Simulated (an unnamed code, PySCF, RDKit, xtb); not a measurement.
**BSiH7SeO: a search for the lowest isomer**

Task: start from the formula BSiH7SeO, draw up candidate structures, narrow them down in stages, and characterise the one that lies lowest at 600 K.

Plan: many cheap relaxations first (GFN2-xTB), then density-functional screening, relaxation at r2SCAN-D4/def2-SVP, vibrations and a final energy. The numbers are computed, not measured.

12 further runs of the same task are left out: 1 for a known fault of the program, 11 set aside as unsound or not needed.

### 1 Drawing up candidates

A program enumerates the bonding patterns with one Lewis structure each (two rings at most, one unusual centre or charged pair), with their diastereomers. O–O, O–halogen and N–halogen bonds and N–N–N chains are not drawn. That gives 17 candidates.

c073 O[SeH+][BH2-][SiH3]; c228 [SiH3][OH+][BH2-][SeH]; c372 O[BH2-][SeH+][SiH3]; c460 [SiH3][BH2-][OH+][SeH]; c461 [OH2+][BH2-][SiH2][SeH]; c484 [BH3-][SeH+][SiH2]O; c513 [OH2+][B@H-]([SiH3])[SeH]; c520 [BH3-][OH+][SiH2][SeH]; c532 [BH3-][OH+][Se][SiH3]; c564 [BH3-][O+]([SiH3])[SeH]; c628 B[Se@H](O)[SiH3]; c658 [OH2+][BH2-][Se][SiH3]; c692 [SiH3]O[BH2-][SeH2+]; c721 [BH3-][Se@+](O)[SiH3]; c723 O[SiH2][BH2-][SeH2+]; c829 [BH3-][SeH+]O[SiH3]; c983 O[B@H-]([SiH3])[SeH2+].

Candidates are built by distance geometry, with a force field where one applies, in up to four conformers (letters a to d). 7 starts with atoms placed at random are added, to find patterns that the rules miss.

### 2 Cheap relaxation of all starts

All 46 starts are relaxed the same way. One of them, c984 (atoms placed at random), in full:

Contents of start.xyz:

```xyz
11
c984
B      2.209940     0.310160     1.055840
O      1.137740     1.760310    -1.083350
Se    -0.266280     1.200690     0.135200
Si     0.001570    -0.664050     1.225130
H      0.887620    -1.218580    -0.043600
H      1.985490    -0.366230     0.067660
H     -1.457720     1.950280    -0.040310
H     -0.772040     0.231440     2.068440
H      1.837690     1.356660    -0.104260
H      0.115540     2.068200    -1.043690
H      0.725100    -2.392180     0.890420
```

Command:

```sh
$ xtb start.xyz --gfn 2 --opt
```

Log (excerpt; [...] marks lines left out):

```text
* xtb version 6.7.1
[...]
          :  # basis functions                  35          :
[...]
          :  # electrons                        26          :
[...]
          :  Hamiltonian                  GFN2-xTB          :
[...]
          :  net charge                          0          :
          :  unpaired electrons                  0          :
[...]
   *** convergence criteria satisfied after 28 iterations ***
[...]
   *** GEOMETRY OPTIMIZATION CONVERGED AFTER 122 ITERATIONS ***
[...]
   *** convergence criteria satisfied after 3 iterations ***
[...]
         ::                     SUMMARY                     ::
         :::::::::::::::::::::::::::::::::::::::::::::::::::::
         :: total energy             -13.835471564495 Eh    ::
         :: gradient norm              0.000678971834 Eh/a0 ::
         :: HOMO-LUMO gap              4.402170197089 eV    ::
         ::.................................................::
         :: SCC energy               -13.934331264327 Eh    ::
         :: -> isotropic ES            0.058103315763 Eh    ::
         :: -> anisotropic ES          0.004252994434 Eh    ::
         :: -> anisotropic XC          0.001456067005 Eh    ::
         :: -> dispersion             -0.006138176056 Eh    ::
         :: repulsion energy           0.098859699832 Eh    ::
         :: add. restraining           0.000000000000 Eh    ::
         :: total charge               0.000000000000 e     ::
         :::::::::::::::::::::::::::::::::::::::::::::::::::::
[...]
        13        2.0000           -0.3763373             -10.2407 (HOMO)
        14                         -0.2145605              -5.8385 (LUMO)
[...]
          | TOTAL ENERGY              -13.835471564495 Eh   |
          | GRADIENT NORM               0.000678971834 Eh/α |
          | HOMO-LUMO GAP               4.402170197089 eV   |
           -------------------------------------------------
[...]
```

### 3 What the search left

45 of the 46 relaxations converged; 6 ended on a minimum already found. 39 distinct structures remain, the lowest 22 here:

```
label             start             SMILES after     spin  energy (kcal/mol)        note
c692d             drawn          BO[SiH3].[SeH2]  singlet              -11.9  fell apart
c460c             drawn          BO[SiH3].[SeH2]  singlet              -11.2  fell apart
c692a             drawn          BO[SiH3].[SeH2]  singlet              -11.2  fell apart
c460b             drawn          BO[SiH3].[SeH2]  singlet              -10.9  fell apart
c692c             drawn          BO[SiH3].[SeH2]  singlet               -9.5  fell apart
c228b             drawn   [SiH3][OH+][BH2-][SeH]  singlet                0.0            
c228a             drawn   [SiH3][OH+][BH2-][SeH]  singlet                0.0            
c520b             drawn   [BH3-][OH+][SiH2][SeH]  singlet                0.9            
c460d             drawn           BO.[SiH3][SeH]  singlet                2.3  fell apart
c372c             drawn           BO.[SiH3][SeH]  singlet                2.3  fell apart
c520a             drawn   [BH3-][OH+][SiH2][SeH]  singlet                2.5            
c484c             drawn   [BH3][SeH][SiH2][OH] ‡  singlet                2.5            
c484a             drawn   [BH3][SeH][SiH2][OH] ‡  singlet                2.7            
c372d             drawn           BO.[SiH3][SeH]  singlet                4.3  fell apart
c372a  drawn and random           BO.[SiH3][SeH]  singlet                4.8  fell apart
c484b             drawn   [BH3][SeH][SiH2][OH] ‡  singlet                5.0            
c628a             drawn           B[SeH].O[SiH3]  singlet                6.7  fell apart
 c142            random           B.O[SiH2][SeH]  singlet               10.6  fell apart
 c889            random  [BH3][SeH2].[O][SiH2] ‡  singlet               14.6  fell apart
c658b             drawn   [OH2+][BH2-][Se][SiH3]  singlet               16.4            
c658c             drawn   [OH2+][BH2-][Se][SiH3]  singlet               17.6            
c658a             drawn   [OH2+][BH2-][Se][SiH3]  singlet               19.0
```

‡ marks the bonded skeleton alone, with all bonds drawn single: no Lewis structure was assigned that passes a check against the bond lengths.

### 4 Second filter: single points

A choice of the minima (the low ones first, few conformers of a pattern, up to a cap) and the lowest that fell apart get a single point at r2SCAN-D4/def2-SVP on the tight-binding geometry, and one at HF/STO-3G for comparison. The lowest singlets are also tried as triplets at the same geometry (label ending in t). Within 40 kcal/mol but not screened, among others: c484b, c658a, c461a, c532b. The first, c228b:

Contents of input.yaml:

```yaml
crystal:
  periodic: [false, false, false]
  atoms:
    - {symbol: B, position_ang: [1.973436, 0.445488, 0.695953]}
    - {symbol: O, position_ang: [0.422702, 0.830621, 0.695229]}
    - {symbol: Se, position_ang: [2.931208, 1.972692, -0.292385]}
    - {symbol: Si, position_ang: [-0.706009, 0.497952, -0.506647]}
    - {symbol: H, position_ang: [-0.678628, -0.953322, -0.582359]}
    - {symbol: H, position_ang: [-1.903277, 1.056244, 0.118949]}
    - {symbol: H, position_ang: [-0.337951, 1.181650, -1.739445]}
    - {symbol: H, position_ang: [0.323300, 1.627144, 1.225231]}
    - {symbol: H, position_ang: [2.314510, 0.404634, 1.825026]}
    - {symbol: H, position_ang: [2.064330, -0.546049, 0.067859]}
    - {symbol: H, position_ang: [3.252546, 2.803508, 0.831411]}
basis:
  gaussian:
    orbitals: def2-SVP
magnetization:
  spin_polarized: false
  initial_magnetization: 0
hamiltonian:
  xc: r2scan
  dispersion: d4
scf:
  lower_state_search: "off"
```

Command:

```sh
$ dft run input.yaml --threads 2 --pin off --max-ram 4350MiB --events-out events.jsonl --progress --plain --runs-dir runs
```

Log (excerpt; [...] marks lines left out):

```text
Warning: RAYON_NUM_THREADS=2 ignored (pool sized by the plan → 2); use --threads N
Functional definition: r2SCAN
  name "r2SCAN"
[...]
1245 factors; their error is unknown
[...]
mean field -76050.36247697 eV, -2794.7992722416 hartree, gradient 6.2e-6 eV, S^2 0.000000; 0 other end points of the search recorded, 0 dependent functions left out
reference -76050.36248757 eV, -2794.7992726311 hartree; 34, 34 occupied and 79, 79 virtual orbitals, 1245 factors
Total energy: -76050.42171609 eV, -2794.8014492389 hartree
Checks for a lower state left out: stability, starts, cluster_reference, orbital_swaps, neighbouring_geometries, increment
```

It took 2.3 s on 2 threads of Arm Neoverse V1, shared host.

Relative energies in kcal/mol, each column from its lowest structure that stays in one piece:

```
 label                   SMILES     spin  GFN2-xTB  HF/STO-3G  r2SCAN-D4/def2-SVP
 c692d          BO[SiH3].[SeH2]  singlet     -11.9       16.4                -0.9
 c484c   [BH3][SeH][SiH2][OH] ‡  singlet       2.5       29.4                 0.0
 c484a   [BH3][SeH][SiH2][OH] ‡  singlet       2.7       29.3                 0.7
 c658c   [OH2+][BH2-][Se][SiH3]  singlet      17.6        6.7                 2.7
 c228a   [SiH3][OH+][BH2-][SeH]  singlet       0.0        0.5                 2.8
 c228b   [SiH3][OH+][BH2-][SeH]  singlet       0.0        0.0                 3.7
 c520b   [BH3-][OH+][SiH2][SeH]  singlet       0.9        4.5                 4.1
 c520a   [BH3-][OH+][SiH2][SeH]  singlet       2.5        7.4                 6.9
 c658b   [OH2+][BH2-][Se][SiH3]  singlet      16.4        8.5                 8.3
 c461b  [OH2+][BH2-][SiH2][SeH]  singlet      34.7       21.7                11.7
 c461c  [OH2+][BH2-][SiH2][SeH]  singlet      34.3       22.3                12.2
 c723c  [OH][SiH2][BH2][SeH2] ‡  singlet      36.5       62.7                18.6
 c723b  [OH][SiH2][BH2][SeH2] ‡  singlet      29.7       61.6                19.0
 c829a    [BH3][SeH][O][SiH3] ‡  singlet      21.5       69.6                42.6
 c721a  [BH3][Se]([OH])[SiH3] ‡  singlet      34.8       53.3                45.8
 c564a  [BH3-][O+]([SiH3])[SeH]  singlet      26.6       40.1                48.4
 c532a    [BH3-][OH+][Se][SiH3]  singlet      36.5       38.3                50.1
c658ct   [OH2+][BH2-][Se][SiH3]  triplet         –          –               116.1
c484ct   [BH3][SeH][SiH2][OH] ‡  triplet         –          –               141.2
```

‡ marks the bonded skeleton alone, with all bonds drawn single: no Lewis structure was assigned that passes a check against the bond lengths.

Measured from c484c, GFN2-xTB misplaces c564a by 24 kcal/mol against r2SCAN-D4/def2-SVP, so minima dropped on its energies alone could hide the lowest isomer.

### 5 Third filter: density-functional geometries

6 candidates are relaxed at r2SCAN-D4/def2-SVP (chosen among the lowest in one piece). The first, c484c:

Contents of input.yaml:

```yaml
crystal:
  periodic: [false, false, false]
  atoms:
    - symbol: B
      position_ang: [0.198573, 0.735956, -1.001540]
    - symbol: O
      position_ang: [2.824215, -0.538849, 0.304796]
    - symbol: Se
      position_ang: [-0.072324, 0.658144, 1.139629]
    - symbol: Si
      position_ang: [2.119048, -0.021218, 1.646495]
    - symbol: H
      position_ang: [0.998576, 1.609792, -1.101713]
    - symbol: H
      position_ang: [0.594867, -0.352210, -1.284497]
    - symbol: H
      position_ang: [-0.871667, 0.994449, -1.422586]
    - symbol: H
      position_ang: [-0.671563, -0.654393, 1.302473]
    - symbol: H
      position_ang: [2.004219, -1.137860, 2.573626]
    - symbol: H
      position_ang: [2.734404, 1.196724, 2.161436]
    - symbol: H
      position_ang: [2.412479, -0.381195, -0.553796]
basis:
  gaussian: {orbitals: def2-SVP}
scf: {lower_state_search: "off"}
relax: {f_tol: 0.003}
hamiltonian: {xc: {name: r2SCAN}, dispersion: d4}
```

Command:

```sh
$ dft run input.yaml --threads 2 --pin off --max-ram 4350MiB --events-out events.jsonl --progress --plain --runs-dir runs
```

Log (excerpt; [...] marks lines left out):

```text
Warning: RAYON_NUM_THREADS=2 ignored (pool sized by the plan → 2); use --threads N
[...]
[... 2 set-up lines as earlier in the session ...]
[...]
1245 factors; their error is unknown
[...]
mean field -76050.52199957 eV, -2794.8051345888 hartree, gradient 3.2e-6 eV, S^2 0.000000; 0 other end points of the search recorded, 0 dependent functions left out
[...]
reference -76050.52201001 eV, -2794.8051349727 hartree; 34, 34 occupied and 79, 79 virtual orbitals, 1245 factors
[...]
Atom 7 at    -0.623776    -0.923253     1.153200 Å, force     0.000417     0.000321     0.000022 eV/Å
Atom 8 at     2.164861    -0.861575     2.795345 Å, force     0.000013     0.000015    -0.000388 eV/Å
Atom 9 at     2.617495     1.355540     1.807712 Å, force    -0.000139    -0.000565    -0.000262 eV/Å
Atom 10 at     2.352817    -0.515271    -0.556815 Å, force     0.000255     0.000141     0.001230 eV/Å
Dipole moment:     0.006551    -0.183839     0.576743 e Å
Checks for a lower state left out: stability, starts, cluster_reference, orbital_swaps, neighbouring_geometries, increment
```

Wall time 54 s (2 threads of Arm Neoverse V1, shared host).

Energy change by step (eV): 0.0000, -0.0838, -0.1115, -0.1161, -0.1183, -0.1285, -0.1374, -0.1418, -0.1378, -0.1442, -0.1454, -0.1459, -0.1460, -0.1460, -0.1463, -0.1463, -0.1463, -0.1463.

After the run. Bond lengths: B1–Se3 2.177 Å, O2–Si4 1.645 Å, Se3–Si4 2.344 Å, B1–H5 1.221 Å, B1–H6 1.219 Å, B1–H7 1.212 Å, Se3–H8 1.475 Å, Si4–H9 1.483 Å, Si4–H10 1.487 Å, O2–H11 0.974 Å. Some angles: B1–Se3–Si4 90.3°, O2–Si4–Se3 108.9°, B1–Se3–H8 101.1°, Si4–Se3–H8 94.6°, Se3–B1–H5 99.6°, Se3–B1–H6 104.5°, Se3–B1–H7 103.6°, O2–Si4–H9 108.5°, O2–Si4–H10 115.8°, Se3–Si4–H9 109.6°.

### 6 After refinement

```
label     spin  r2SCAN-D4/def2-SVP (kcal/mol)  r2SCAN-D4/def2-SVP, relaxed (kcal/mol)  time                   note
c484c  singlet                            0.0                                     0.0  54 s                       
c484a  singlet                            0.7                                     0.5  44 s                       
c520b  singlet                            4.1                                     0.9  47 s                       
c228a  singlet                            2.8                                     1.0  77 s                       
c228b  singlet                            3.7                                     1.0  71 s  same minimum as c228a
c658c  singlet                            2.7                                     2.2  55 s
```

c484c: Bond lengths: B1–Se3 2.177 Å, O2–Si4 1.645 Å, Se3–Si4 2.344 Å, B1–H5 1.221 Å, B1–H6 1.219 Å, B1–H7 1.212 Å, Se3–H8 1.475 Å, Si4–H9 1.483 Å, Si4–H10 1.487 Å, O2–H11 0.974 Å. Some angles: B1–Se3–Si4 90.3°, O2–Si4–Se3 108.9°, B1–Se3–H8 101.1°, Si4–Se3–H8 94.6°, Se3–B1–H5 99.6°, Se3–B1–H6 104.5°, Se3–B1–H7 103.6°, O2–Si4–H9 108.5°, O2–Si4–H10 115.8°, Se3–Si4–H9 109.6°.

c484a: Bond lengths: B1–Se3 2.168 Å, O2–Si4 1.645 Å, Se3–Si4 2.355 Å, B1–H5 1.222 Å, B1–H6 1.220 Å, B1–H7 1.212 Å, Se3–H8 1.475 Å, Si4–H9 1.482 Å, Si4–H10 1.488 Å, O2–H11 0.973 Å. Some angles: B1–Se3–Si4 88.7°, O2–Si4–Se3 106.0°, B1–Se3–H8 100.3°, Si4–Se3–H8 92.9°, Se3–B1–H5 105.0°, Se3–B1–H6 99.3°, Se3–B1–H7 103.9°, O2–Si4–H9 107.7°, O2–Si4–H10 116.2°, Se3–Si4–H9 110.1°.

c520b: Bond lengths: B1–O2 1.676 Å, O2–Si4 1.728 Å, Se3–Si4 2.256 Å, B1–H5 1.226 Å, B1–H6 1.214 Å, B1–H7 1.219 Å, O2–H8 0.969 Å, Si4–H9 1.488 Å, Si4–H10 1.476 Å, Se3–H11 1.472 Å. Some angles: B1–O2–Si4 113.7°, O2–Si4–Se3 113.0°, B1–O2–H8 111.2°, Si4–O2–H8 118.6°, O2–B1–H5 101.1°, O2–B1–H6 104.8°, O2–B1–H7 104.4°, O2–Si4–H9 105.3°, O2–Si4–H10 103.7°, Se3–Si4–H9 105.3°.

c228a: Bond lengths: B1–O2 1.688 Å, B1–Se3 2.022 Å, O2–Si4 1.730 Å, Si4–H5 1.485 Å, Si4–H6 1.487 Å, Si4–H7 1.479 Å, O2–H8 0.980 Å, B1–H9 1.207 Å, B1–H10 1.218 Å, Se3–H11 1.472 Å. Some angles: B1–O2–Si4 115.1°, O2–B1–Se3 103.2°, B1–O2–H8 102.6°, Si4–O2–H8 118.3°, O2–B1–H9 105.3°, O2–B1–H10 103.5°, Se3–B1–H9 115.5°, Se3–B1–H10 110.0°, B1–Se3–H11 96.7°, O2–Si4–H5 109.7°.

(Part 1 of 3 ends here.)
